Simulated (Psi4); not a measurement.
# B3LYP/def2-TZVP (core potential, sweep point 3) run of GeTe (SMILES [Ge][Te])

Aim: the vertical singlet–triplet gap of GeTe at B3LYP/def2-TZVP (core potential, sweep point 3), from 2 runs. 

Program for the calculation: Psi4 1.11.

## Step 1: The molecule

The species is GeTe (2 atoms), meant as a singlet with charge 0. SMILES: `[Ge][Te]`. The bond length is the measured one.

Bond lengths: Ge1–Te2 2.340 Å.

## Step 2: The energy at B3LYP/def2-TZVP (core potential, sweep point 3)

job.inp reads:

```
memory 1.6 GB

molecule molecule1 {
  0 1
  Ge     0.000000     0.000000     0.000000
  Te     0.000000     0.000000     2.340165
  symmetry c1
}

set globals {
  puream true
  scf_type pk
  dft_radial_points 99
  dft_spherical_points 590
}

result = energy('b3lyp/def2-TZVP')
```

Launch:

```
psi4 -i job.inp -o job.out -n 1
```

job.out:

```text
[...]
    !!!  WARNING: ECP capability is in beta. Please check occupations closely.  !!!
[...]
  Running in c1 symmetry.
[...]
  Nuclear repulsion =  173.666428561473225
[...]
  Multiplicity = 1
[...]
  Nalpha       = 28
  Nbeta        = 28
[...]
    Number of basis functions: 98
[...]
   @RKS iter   1: -2343.55164136095846   -3.64245e+00   3.07602e-02 ADIIS/DIIS
[...]
   @RKS iter  10: -2345.20035084013443   -3.07641e-08   3.80174e-07 DIIS
[...]
    Orbital Energies [Eh]
    ---------------------
    Doubly Occupied:
       1A   -398.769593     2A    -49.810655     3A    -44.332102
       4A    -44.332102     5A    -44.329675     6A     -6.256384
       7A     -6.242050     8A     -4.414811     9A     -4.414811
      10A     -4.408141    11A     -4.386001    12A     -4.386001
      13A     -4.385478    14A     -1.583372    15A     -1.581580
      16A     -1.581580    17A     -1.581550    18A     -1.581550
      19A     -1.237424    20A     -1.237423    21A     -1.232155
      22A     -1.232155    23A     -1.231811    24A     -0.630630
      25A     -0.451413    26A     -0.259456    27A     -0.251108
      28A     -0.251108
[...]
  @RKS Final Energy: -2345.20035084013443
   => Energetics <=
    Nuclear Repulsion Energy =            173.6664285614732250
    One-Electron Energy =               -3708.3757505785088142
    Two-Electron Energy =                1270.0128721397913978
    DFT Exchange-Correlation Energy =     -80.5039009628904836
    Empirical Dispersion Energy =           0.0000000000000000
    VV10 Nonlocal Energy =                  0.0000000000000000
    Total Energy =                      -2345.2003508401344334
[...]
 Multipole Moments:
 ------------------------------------------------------------------------------------
     Multipole            Electronic (a.u.)      Nuclear  (a.u.)        Total (a.u.)
 ------------------------------------------------------------------------------------
 L = 1.  Multiply by 2.5417464519 to convert [e a0] to [Debye]
 Dipole X            :         -0.0000169            0.0000000           -0.0000169
 Dipole Y            :         -0.0000019            0.0000000           -0.0000019
 Dipole Z            :         51.2144651          -51.6995702           -0.4851051
 Magnitude           :                                                    0.4851051
[...]
```

Run time: 6 s. Hardware: 1 thread of Intel Xeon Platinum 8488C (Sapphire Rapids), shared host; peak memory 0.66 GiB.

## Step 3: The triplet, same level

input.in reads:

```
memory 1.6 GB

molecule {
  0 3
  Ge     0.000000     0.000000     0.000000
  Te     0.000000     0.000000     2.340165
  symmetry c1
}

set {
  basis def2-TZVP
  reference uks
  puream true
  scf_type pk
  dft_radial_points 99
  dft_spherical_points 590
  maxiter 150
}

energy_value, wavefunction = energy('b3lyp', return_wfn=True)
print_variables()
```

Launch:

```
psi4 input.in input.out -n 1
```

input.out:

```text
[...]
    !!!  WARNING: ECP capability is in beta. Please check occupations closely.  !!!
[...]
  Running in c1 symmetry.
[...]
  Nuclear repulsion =  173.666428561473225
[...]
  Multiplicity = 3
[...]
  Nalpha       = 29
  Nbeta        = 27
[...]
    Number of basis functions: 98
[...]
   @UKS iter   1: -2343.46709279035167   -3.55790e+00   3.13237e-02 ADIIS/DIIS
[...]
   @UKS iter   9: -2345.11099010187672   -1.73982e-07   6.98595e-07 DIIS
[...]
   @S^2 Observed:                2.005258889E+00
[...]
    Orbital Energies [Eh]
    ---------------------
    Alpha Occupied:
       1A   -398.740417     2A    -49.782499     3A    -44.304368
       4A    -44.303309     5A    -44.302185     6A     -6.286560
       7A     -6.215124     8A     -4.423239     9A     -4.413143
      10A     -4.411736    11A     -4.389419    12A     -4.384430
      13A     -4.383744    14A     -1.618690    15A     -1.616331
      16A     -1.614389    17A     -1.607578    18A     -1.606476
      19A     -1.211146    20A     -1.209227    21A     -1.208946
      22A     -1.205548    23A     -1.204782    24A     -0.666047
      25A     -0.461057    26A     -0.302035    27A     -0.271626
      28A     -0.265405    29A     -0.161669
    Alpha Virtual:
[...]
  @UKS Final Energy: -2345.11099010187672
   => Energetics <=
    Nuclear Repulsion Energy =            173.6664285614732250
    One-Electron Energy =               -3708.4305434747366235
    Two-Electron Energy =                1270.1818101322871826
    DFT Exchange-Correlation Energy =     -80.5286853209002516
    Empirical Dispersion Energy =           0.0000000000000000
    VV10 Nonlocal Energy =                  0.0000000000000000
    Total Energy =                      -2345.1109901018767232
[...]
 Multipole Moments:
 ------------------------------------------------------------------------------------
     Multipole            Electronic (a.u.)      Nuclear  (a.u.)        Total (a.u.)
 ------------------------------------------------------------------------------------
 L = 1.  Multiply by 2.5417464519 to convert [e a0] to [Debye]
 Dipole X            :         -0.0009116            0.0000000           -0.0009116
 Dipole Y            :         -0.0000428            0.0000000           -0.0000428
 Dipole Z            :         51.9360175          -51.6995702            0.2364472
 Magnitude           :                                                    0.2364490
[...]
```

It took 7.5 s on 1 thread of Intel Xeon Platinum 8488C (Sapphire Rapids), shared host; peak memory 0.67 GiB.

## Step 4: Summary of results

Level: B3LYP/def2-TZVP (core potential, sweep point 3).

```
                                        quantity           value
                           singlet: total energy  -2345.20035 Eh
                          singlet: dipole moment          1.23 D
                            singlet: HOMO energy        -6.83 eV
                            singlet: LUMO energy        -2.74 eV
                          singlet: HOMO–LUMO gap         4.09 eV
                           triplet: total energy  -2345.11099 Eh
                          triplet: dipole moment          0.60 D
     triplet: HOMO energy (highest over α and β)        -4.40 eV
                                   triplet: ⟨S²⟩           2.005
vertical energy of the triplet above the singlet        2.432 eV
```

In words: At this shape the triplet lies 2.43 eV (56 kcal/mol) above the singlet.
